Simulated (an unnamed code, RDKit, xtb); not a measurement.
**Isomers of C4H11NSi, a sample narrowed down**

Which of a sample of isomers of C4H11NSi is the most stable in the gas at 298.15 K, and what are its properties? The sample is small against all isomers, and the most stable one of this formula need not be in it.

The funnel: GFN2-xTB relaxations, single points with a density functional, relaxations at B3LYP/def2-SVP, harmonic vibrations (at GFN2-xTB), and a last energy at a higher level. All values are calculated.

### 1 Drawing up candidates

Isomers were taken from a list of plausible structures; this is a sample, not all of them. That gives 14 candidates.

```tsv
label	SMILES	spin
c067	C/N=C/C[SiH2]C	singlet
c099	CN[SiH2]C1CC1	singlet
c112	CN[Si@@H]1C[C@H]1C	singlet
c300	C=C[C@H]([SiH3])NC	singlet
c379	C[C@H](C=N)C[SiH3]	singlet
c554	C=CCC[SiH2]N	singlet
c569	[SiH3]NCC1CC1	singlet
c615	CN[C@@H]1C[Si@@H]1C	singlet
c631	CCN1CC[SiH2]1	singlet
c683	CN(C)[SiH]1CC1	singlet
c728	C[C@@H]1C[Si@@H](C)N1	singlet
c792	CN([SiH3])C1CC1	singlet
c826	C[SiH2]NC1CC1	singlet
c890	C=C[Si@H](N)CC	singlet
```

Candidates are built by distance geometry, with a force field where one applies, in up to four conformers (letters a to d).

### 2 First filter: tight binding

All 48 starts are relaxed the same way. One of them, c683a (taken from a list of plausible isomers, embedded by distance geometry and MMFF94), in full:

The input, start.xyz:

```xyz
17
c683a
C     -1.225114     0.437054    -0.170780
C      1.053230    -0.042257    -0.808477
C     -1.277160    -2.630548    -1.847632
C     -0.188142    -2.537247    -2.834263
N     -0.330459     0.029108    -1.286595
Si    -0.951596    -0.884054    -2.589807
H     -0.803022     1.321849     0.402420
H     -1.317402    -0.410961     0.519860
H     -2.202410     0.698059    -0.503773
H      1.161975    -0.953707    -0.213493
H      1.791543    -0.130170    -1.656427
H      1.368480     0.840613    -0.250995
H     -2.250300    -0.450264    -3.120541
H     -2.259655    -2.995848    -2.150019
H     -1.015361    -2.721574    -0.785276
H      0.821570    -2.683941    -2.507168
H     -0.367165    -2.961359    -3.838574
```

On the command line:

```console
$ xtb start.xyz --gfn 2 --opt
```

Log, shortened:

```text
* xtb version 6.7.1
[...]
          :  # basis functions                  41          :
[...]
          :  # electrons                        36          :
[...]
          :  Hamiltonian                  GFN2-xTB          :
[...]
          :  net charge                          0          :
          :  unpaired electrons                  0          :
[...]
   *** convergence criteria satisfied after 12 iterations ***
[...]
   *** GEOMETRY OPTIMIZATION CONVERGED AFTER 30 ITERATIONS ***
[...]
   *** convergence criteria satisfied after 3 iterations ***
[...]
         ::                     SUMMARY                     ::
         :::::::::::::::::::::::::::::::::::::::::::::::::::::
         :: total energy             -18.776107199873 Eh    ::
         :: gradient norm              0.000282176406 Eh/a0 ::
         :: HOMO-LUMO gap              4.269518405479 eV    ::
         ::.................................................::
         :: SCC energy               -19.037839429302 Eh    ::
         :: -> isotropic ES            0.023361312626 Eh    ::
         :: -> anisotropic ES          0.006353782698 Eh    ::
         :: -> anisotropic XC          0.010820900017 Eh    ::
         :: -> dispersion             -0.010634735173 Eh    ::
         :: repulsion energy           0.261732229430 Eh    ::
         :: add. restraining           0.000000000000 Eh    ::
         :: total charge               0.000000000000 e     ::
         :::::::::::::::::::::::::::::::::::::::::::::::::::::
[...]
        18        2.0000           -0.3319628              -9.0332 (HOMO)
        19                         -0.1750609              -4.7636 (LUMO)
[...]
     #   Z          covCN         q      C6AA      α(0)
     1   6          3.748    -0.029    21.152     6.560
     2   6          3.732    -0.029    21.182     6.569
     3   6          3.700    -0.157    23.710     6.963
     4   6          3.702    -0.156    23.683     6.959
     5   7          2.636    -0.244    26.377     7.628
     6  14          3.582     0.451    99.602    19.186
     7   1          0.924     0.033     2.547     2.496
     8   1          0.924     0.022     2.696     2.568
     9   1          0.925     0.027     2.624     2.533
    10   1          0.924     0.023     2.687     2.564
    11   1          0.925     0.042     2.423     2.434
    12   1          0.924     0.032     2.555     2.500
    13   1          0.921    -0.071     4.647     3.371
    14   1          0.925     0.014     2.821     2.626
[...]
     #   Z sym  total        # sym  WBO       # sym  WBO       # sym  WBO
 ---------------------------------------------------------------------------
     1   6      3.986 --     5      1.038     9      0.993     7      0.978
                             8      0.978
     2   6      3.984 --     5      1.034    11      0.987    10      0.978
                            12      0.978
     3   6      3.950 --     4      0.998    14      0.989    15      0.983
                             6      0.880
     4   6      3.950 --     3      0.998    17      0.996    16      0.987
                             6      0.884
     5   7      3.314 --     6      1.070     1      1.038     2      1.034
     6  14      3.697 --     5      1.070     4      0.884     3      0.880
                            13      0.851
     7   1      0.999 --     1      0.978
     8   1      0.999 --     1      0.978
[...]
molecular dipole:
                 x           y           z       tot (Debye)
 q only:       -0.093       0.501       0.204
   full:        0.045       0.348       0.404       1.360
molecular quadrupole (traceless):
[...]
          | TOTAL ENERGY              -18.776107199873 Eh   |
          | GRADIENT NORM               0.000282176406 Eh/α |
          | HOMO-LUMO GAP               4.269518405479 eV   |
           -------------------------------------------------
[...]
```

### 3 What the search left

48 of the 48 relaxations converged; 6 ended on a minimum already found. 42 distinct structures remain, the lowest 22 here:

```tsv
label	start	SMILES after	spin	energy (kcal/mol)
c631b	drawn	CCN1CC[SiH2]1	singlet	0.0
c792a	drawn	CN([SiH3])C1CC1	singlet	3.4
c569c	drawn	[SiH3]NCC1CC1	singlet	3.9
c569b	drawn	[SiH3]NCC1CC1	singlet	4.0
c569a	drawn	[SiH3]NCC1CC1	singlet	4.9
c569d	drawn	[SiH3]NCC1CC1	singlet	5.7
c728b	drawn	C[C@@H]1C[Si@@H](C)N1	singlet	5.9
c826b	drawn	C[SiH2]NC1CC1	singlet	9.2
c826c	drawn	C[SiH2]NC1CC1	singlet	9.4
c826a	drawn	C[SiH2]NC1CC1	singlet	10.3
c826d	drawn	C[SiH2]NC1CC1	singlet	10.9
c099c	drawn	CN[SiH2]C1CC1	singlet	12.2
c099b	drawn	CN[SiH2]C1CC1	singlet	13.2
c099a	drawn	CN[SiH2]C1CC1	singlet	14.0
c099d	drawn	CN[SiH2]C1CC1	singlet	14.1
c554a	drawn	C=CCC[SiH2]N	singlet	17.9
c554b	drawn	C=CCC[SiH2]N	singlet	18.0
c554c	drawn	C=CCC[SiH2]N	singlet	19.2
c554d	drawn	C=CCC[SiH2]N	singlet	20.1
c067a	drawn	C/N=C/C[SiH2]C	singlet	23.3
c067b	drawn	C/N=C/C[SiH2]C	singlet	23.4
c067c	drawn	C/N=C/C[SiH2]C	singlet	23.8
```

### 4 Screening with a density functional

A choice of the minima (the low ones first, few conformers of a pattern, up to a cap) and the lowest that fell apart get a single point at r2SCAN-D4/def2-SVP on the tight-binding geometry, and one at HF/STO-3G for comparison. The lowest singlets are also tried as triplets at the same geometry (label ending in t). Within 30 kcal/mol but not screened, among others: c569a, c569d, c826a, c826d, c099a, c099d, c554c, c554d, c067c, c067d and 5 more. The first, c631b:

The input, input.yaml:

```yaml
crystal:
  periodic: [false, false, false]
  atoms:
    - {symbol: C, position_ang: [-1.967331, 0.702544, -1.756625]}
    - {symbol: C, position_ang: [-1.910322, -0.634835, -1.014298]}
    - {symbol: C, position_ang: [0.552928, -0.930085, -0.509993]}
    - {symbol: C, position_ang: [1.492410, -1.899013, -1.238724]}
    - {symbol: N, position_ang: [-0.669308, -1.328133, -1.192632]}
    - {symbol: Si, position_ang: [0.017010, -2.399360, -2.345928]}
    - {symbol: H, position_ang: [-1.208751, 1.381442, -1.374429]}
    - {symbol: H, position_ang: [-2.942633, 1.165539, -1.628686]}
    - {symbol: H, position_ang: [-1.787254, 0.542535, -2.817105]}
    - {symbol: H, position_ang: [-2.710331, -1.284798, -1.379996]}
    - {symbol: H, position_ang: [-2.070604, -0.462957, 0.057789]}
    - {symbol: H, position_ang: [0.810891, 0.120480, -0.680050]}
    - {symbol: H, position_ang: [0.479543, -1.095291, 0.570633]}
    - {symbol: H, position_ang: [2.329190, -1.406353, -1.723498]}
    - {symbol: H, position_ang: [1.886549, -2.673814, -0.589080]}
    - {symbol: H, position_ang: [0.115596, -1.980280, -3.751081]}
    - {symbol: H, position_ang: [-0.515399, -3.760579, -2.266216]}
basis:
  gaussian:
    orbitals: def2-SVP
hamiltonian:
  xc: r2scan
  dispersion: d4
scf:
  lower_state_search: "off"
```

On the command line:

```console
$ dft run input.yaml --threads 4 --pin off --max-ram 7830MiB --events-out events.jsonl --progress --plain --runs-dir runs
```

Log, shortened:

```text
Warning: RAYON_NUM_THREADS=4 ignored (pool sized by the plan → 4); use --threads N
Functional definition: r2SCAN
  name "r2SCAN"
[...]
1638 factors; their error is unknown
[...]
mean field -13683.69771473 eV, -502.8666158727 hartree, gradient 2.3e-6 eV, S^2 0.000000; 0 other end points of the search recorded, 0 dependent functions left out
reference -13683.69772687 eV, -502.8666163191 hartree; 28, 28 occupied and 115, 115 virtual orbitals, 1638 factors
Total energy: -13683.80220492 eV, -502.8704558166 hartree
Checks for a lower state left out: stability, starts, cluster_reference, orbital_swaps, neighbouring_geometries, increment
```

Run time: 2.2 s. Hardware: 4 threads of Arm Neoverse V1, shared host; peak memory 0.19 GiB.

Relative energies in kcal/mol, each column from its lowest structure that stays in one piece:

```tsv
label	SMILES	spin	GFN2-xTB	HF/STO-3G	r2SCAN-D4/def2-SVP
c728b	C[C@@H]1C[Si@@H](C)N1	singlet	5.9	0.0	0.0
c890c	C=C[Si@H](N)CC	singlet	27.0	23.4	2.7
c554a	C=CCC[SiH2]N	singlet	17.9	32.6	10.2
c554b	C=CCC[SiH2]N	singlet	18.0	33.4	10.3
c826c	C[SiH2]NC1CC1	singlet	9.4	24.1	13.8
c826b	C[SiH2]NC1CC1	singlet	9.2	25.2	16.4
c067a	C/N=C/C[SiH2]C	singlet	23.3	25.6	16.5
c631b	CCN1CC[SiH2]1	singlet	0.0	12.3	16.8
c067b	C/N=C/C[SiH2]C	singlet	23.4	25.4	17.6
c099b	CN[SiH2]C1CC1	singlet	13.2	29.0	19.7
c099c	CN[SiH2]C1CC1	singlet	12.2	29.0	20.1
c569b	[SiH3]NCC1CC1	singlet	4.0	36.2	24.5
c569c	[SiH3]NCC1CC1	singlet	3.9	36.5	24.5
c379b	C[C@H](C=N)C[SiH3]	singlet	25.9	38.7	25.7
c379a	C[C@H](C=N)C[SiH3]	singlet	24.9	37.8	26.4
c792a	CN([SiH3])C1CC1	singlet	3.4	37.1	29.3
c890ct	C=C[Si@H](N)CC	triplet	–	–	97.4
c554at	C=CCC[SiH2]N	triplet	–	–	109.0
c728bt	C[C@@H]1C[Si@@H](C)N1	triplet	–	–	126.0
```

Measured from c728b, GFN2-xTB misplaces c792a by 32 kcal/mol against r2SCAN-D4/def2-SVP, so minima dropped on its energies alone could hide the lowest isomer.

### 5 Refinement at B3LYP/def2-SVP

6 candidates are relaxed at B3LYP/def2-SVP (chosen among the lowest in one piece, one conformer a pattern). The first, c728b:

The input, input.yaml:

```yaml
crystal:
  periodic: [false, false, false]
  atoms:
    - {symbol: C, position_ang: [-2.376705, 0.612344, -0.872108]}
    - {symbol: C, position_ang: [-0.981799, 0.159270, -0.470304]}
    - {symbol: C, position_ang: [0.101558, 1.218241, -0.726222]}
    - {symbol: C, position_ang: [2.498203, -0.591580, -2.124080]}
    - {symbol: "N", position_ang: [-0.427843, -0.859513, -1.355192]}
    - {symbol: Si, position_ang: [0.744375, 0.117244, -2.150033]}
    - {symbol: H, position_ang: [-2.716648, 1.412934, -0.219188]}
    - {symbol: H, position_ang: [-2.362490, 0.973294, -1.898392]}
    - {symbol: H, position_ang: [-3.082204, -0.214020, -0.802033]}
    - {symbol: H, position_ang: [-1.003629, -0.203319, 0.565834]}
    - {symbol: H, position_ang: [-0.305031, 2.187123, -0.995594]}
    - {symbol: H, position_ang: [0.767196, 1.351131, 0.120728]}
    - {symbol: H, position_ang: [0.440789, 0.645401, -3.493916]}
    - {symbol: H, position_ang: [3.219051, 0.155817, -2.437184]}
    - {symbol: H, position_ang: [2.782763, -0.942110, -1.137555]}
    - {symbol: H, position_ang: [2.577395, -1.427697, -2.810356]}
    - {symbol: H, position_ang: [-0.974042, -1.671717, -1.592311]}
basis:
  gaussian:
    orbitals: def2-SVP
hamiltonian:
  xc: {name: B3LYP}
scf:
  lower_state_search: "off"
relax:
  f_tol: 0.006
```

On the command line:

```console
$ dft run input.yaml --threads 4 --pin off --max-ram 7830MiB --events-out events.jsonl --progress --plain --runs-dir runs
```

Log:

```text
Warning: RAYON_NUM_THREADS=4 ignored (pool sized by the plan → 4); use --threads N
The last accepted step is kept in runs//last_step.txt (removed where the run ends without a failure and the disk answers)
Functional definition: B3LYP
  name "B3LYP"
  parameter a0 = 0.2
  parameter ax = 0.72
  parameter ac = 0.81
  exchange = (1 - a0 - ax)*slater_x + ax*b88_x + a0*exact_x
  correlation = (1 - ac)*vwn_rpa_c + ac*lyp_c
these checks for a lower state are left out or cut short: stability, starts, cluster_reference, orbital_swaps, neighbouring_geometries, increment
1598 factors; integrals over basis functions are off by at most 3.4e-4 eV
mean field evaluation 1: about -13673.8610 eV, gradient 8.1e1 eV
mean field evaluation 2: about -13659.0844 eV, gradient 1.1e2 eV
mean field evaluation 4: about -13689.2570 eV, gradient 5.9e0 eV
mean field evaluation 8: about -13689.3466 eV, gradient 6.5e-2 eV
mean field evaluation 16: about -13689.3467 eV, gradient 3.7e-6 eV
mean field -13689.34665007 eV, -503.0742104175 hartree, gradient 3.7e-6 eV, S^2 0.000000; 0 other end points of the search recorded, 0 dependent functions left out
the calculation of the forces begins
reference -13689.34693040 eV, -503.0742207195 hartree; 28, 28 occupied and 115, 115 virtual orbitals, 1598 factors
relax step   1: F+E_penalty+E_count = -13689.34665007 eV  Δ(F+E_penalty+E_count) = +0.000e0 eV  max|allowed force component| = 9.733e-1 eV/Å  Δτ_max = 0.0000 Å  (15 SCF iters, accepted)
these checks for a lower state are left out or cut short: stability, starts, cluster_reference, orbital_swaps, neighbouring_geometries, increment
1598 factors; integrals over basis functions are off by at most 3.9e-4 eV
mean field -13689.45705110 eV, -503.0782675805 hartree, gradient 2.3e-6 eV, S^2 0.000000; 0 other end points of the search recorded, 0 dependent functions left out
the calculation of the forces begins
reference -13689.45733419 eV, -503.0782779840 hartree; 28, 28 occupied and 115, 115 virtual orbitals, 1598 factors
relax step   2: F+E_penalty+E_count = -13689.45705110 eV  Δ(F+E_penalty+E_count) = -1.104e-1 eV  max|allowed force component| = 2.874e-1 eV/Å  Δτ_max = 0.0734 Å  (18 SCF iters, accepted)
these checks for a lower state are left out or cut short: stability, starts, cluster_reference, orbital_swaps, neighbouring_geometries, increment
1598 factors; integrals over basis functions are off by at most 4.1e-4 eV
mean field evaluation 32: about -13689.4690 eV, gradient 1.1e-6 eV
mean field -13689.46900797 eV, -503.0787069877 hartree, gradient 1.1e-6 eV, S^2 0.000000; 0 other end points of the search recorded, 0 dependent functions left out
the calculation of the forces begins
reference -13689.46929191 eV, -503.0787174221 hartree; 28, 28 occupied and 115, 115 virtual orbitals, 1598 factors
relax step   3: F+E_penalty+E_count = -13689.46900797 eV  Δ(F+E_penalty+E_count) = -1.196e-2 eV  max|allowed force component| = 1.281e-1 eV/Å  Δτ_max = 0.0431 Å  (19 SCF iters, accepted)
[... from here on, the SCF cycles and remarks between the steps are left out ...]
relax step   4: F+E_penalty+E_count = -13689.47015203 eV  Δ(F+E_penalty+E_count) = -1.144e-3 eV  max|allowed force component| = 9.831e-2 eV/Å  Δτ_max = 0.0207 Å  (19 SCF iters, accepted)
relax step   5: F+E_penalty+E_count = -13689.47264498 eV  Δ(F+E_penalty+E_count) = -2.493e-3 eV  max|allowed force component| = 9.077e-2 eV/Å  Δτ_max = 0.0403 Å  (18 SCF iters, accepted)
relax step   6: F+E_penalty+E_count = -13689.47399617 eV  Δ(F+E_penalty+E_count) = -1.351e-3 eV  max|allowed force component| = 5.446e-2 eV/Å  Δτ_max = 0.0392 Å  (18 SCF iters, accepted)
relax step   7: F+E_penalty+E_count = -13689.47488573 eV  Δ(F+E_penalty+E_count) = -8.896e-4 eV  max|allowed force component| = 7.790e-2 eV/Å  Δτ_max = 0.0565 Å  (18 SCF iters, accepted)
relax step   8: F+E_penalty+E_count = -13689.47570691 eV  Δ(F+E_penalty+E_count) = -8.212e-4 eV  max|allowed force component| = 6.821e-2 eV/Å  Δτ_max = 0.0671 Å  (18 SCF iters, accepted)
relax step   9: F+E_penalty+E_count = -13689.47619495 eV  Δ(F+E_penalty+E_count) = -4.880e-4 eV  max|allowed force component| = 5.130e-2 eV/Å  Δτ_max = 0.0188 Å  (19 SCF iters, accepted)
relax step  10: F+E_penalty+E_count = -13689.47653026 eV  Δ(F+E_penalty+E_count) = -3.353e-4 eV  max|allowed force component| = 2.036e-2 eV/Å  Δτ_max = 0.0118 Å  (19 SCF iters, accepted)
relax step  11: F+E_penalty+E_count = -13689.47654309 eV  Δ(F+E_penalty+E_count) = -1.284e-5 eV  max|allowed force component| = 1.783e-2 eV/Å  Δτ_max = 0.0071 Å  (13 SCF iters, accepted)
relax step  12: F+E_penalty+E_count = -13689.47661497 eV  Δ(F+E_penalty+E_count) = -7.188e-5 eV  max|allowed force component| = 1.104e-2 eV/Å  Δτ_max = 0.0189 Å  (19 SCF iters, accepted)
these checks for a lower state are left out or cut short: stability, starts, cluster_reference, orbital_swaps, neighbouring_geometries, increment
1598 factors; integrals over basis functions are off by at most 4.4e-4 eV
mean field evaluation 96: about -13689.4764 eV, gradient 2.5e-1 eV
mean field -13689.47663002 eV, -503.0789870928 hartree, gradient 1.4e-6 eV, S^2 0.000000; 0 other end points of the search recorded, 0 dependent functions left out
the calculation of the forces begins
reference -13689.47691403 eV, -503.0789975299 hartree; 28, 28 occupied and 115, 115 virtual orbitals, 1598 factors
relax step  13: F+E_penalty+E_count = -13689.47663002 eV  Δ(F+E_penalty+E_count) = -1.505e-5 eV  max|allowed force component| = 5.411e-3 eV/Å  Δτ_max = 0.0041 Å  (13 SCF iters, accepted)
Total energy: -13689.47691403 eV, -503.0789975299 hartree
Atom 0 at    -2.424309     0.614729    -0.732754 Å, force    -0.000055    -0.000744     0.001442 eV/Å
Atom 1 at    -0.980163     0.144593    -0.569808 Å, force    -0.002501     0.000276    -0.005084 eV/Å
Atom 2 at     0.103064     1.247006    -0.844851 Å, force     0.002939     0.001086     0.000614 eV/Å
Atom 3 at     2.515974    -0.599404    -2.032530 Å, force     0.000273     0.004770     0.002345 eV/Å
Atom 4 at    -0.546003    -0.824741    -1.591814 Å, force    -0.000606    -0.000534     0.000514 eV/Å
Atom 5 at     0.779919     0.108579    -2.213288 Å, force    -0.000719    -0.005411    -0.001317 eV/Å
Atom 6 at    -2.689929     1.354569     0.041022 Å, force    -0.000641     0.000292     0.000726 eV/Å
Atom 7 at    -2.576655     1.073788    -1.723673 Å, force     0.000429    -0.000010    -0.000212 eV/Å
Atom 8 at    -3.126584    -0.231624    -0.641600 Å, force     0.000206     0.000418     0.000282 eV/Å
Atom 9 at    -0.863438    -0.263586     0.455380 Å, force     0.000300     0.000458     0.000717 eV/Å
Atom 10 at    -0.329303     2.206249    -1.167410 Å, force     0.000786    -0.000677     0.000562 eV/Å
Atom 11 at     0.767482     1.435855     0.011656 Å, force    -0.000292     0.000542     0.000612 eV/Å
Atom 12 at     0.660517     0.593075    -3.629146 Å, force    -0.001000     0.000851    -0.000057 eV/Å
Atom 13 at     3.272246     0.159516    -2.297444 Å, force     0.001468    -0.001119    -0.000096 eV/Å
Atom 14 at     2.708315    -0.940388    -1.002882 Å, force     0.000007    -0.000199    -0.000375 eV/Å
Atom 15 at     2.663430    -1.457517    -2.710411 Å, force    -0.001263     0.000107    -0.000282 eV/Å
Atom 16 at    -1.033624    -1.697857    -1.748354 Å, force     0.000669    -0.000106    -0.000392 eV/Å
Dipole moment:     0.007136    -0.114454     0.077306 e Å
Checks for a lower state left out: stability, starts, cluster_reference, orbital_swaps, neighbouring_geometries, increment
```

Wall time 30 s (4 threads of Arm Neoverse V1, shared host); peak memory 0.37 GiB.

Energy change by step (eV): 0.0000, -0.1104, -0.1224, -0.1235, -0.1260, -0.1273, -0.1282, -0.1291, -0.1295, -0.1299, -0.1299, -0.1300, -0.1300.

After the run. Some bond lengths: C1–C2 1.527 Å, C2–C3 1.570 Å, C2–N5 1.474 Å, C3–Si6 1.904 Å, C4–Si6 1.884 Å, N5–Si6 1.736 Å, C1–H7 1.103 Å, C1–H8 1.103 Å, C1–H9 1.104 Å, C2–H10 1.110 Å, C3–H11 1.101 Å, C3–H12 1.100 Å, Si6–H13 1.501 Å, C4–H14 1.104 Å, C4–H15 1.102 Å, C4–H16 1.103 Å. Some angles: C1–C2–C3 114.7°, C1–C2–N5 114.0°, C3–C2–N5 97.9°, C2–C3–Si6 87.2°, C2–N5–Si6 96.9°, C3–Si6–C4 118.9°, C3–Si6–N5 78.0°, C4–Si6–N5 117.9°, C1–C2–H10 108.1°, C3–C2–H10 110.3°.

(Continued in part 2 of 2.)
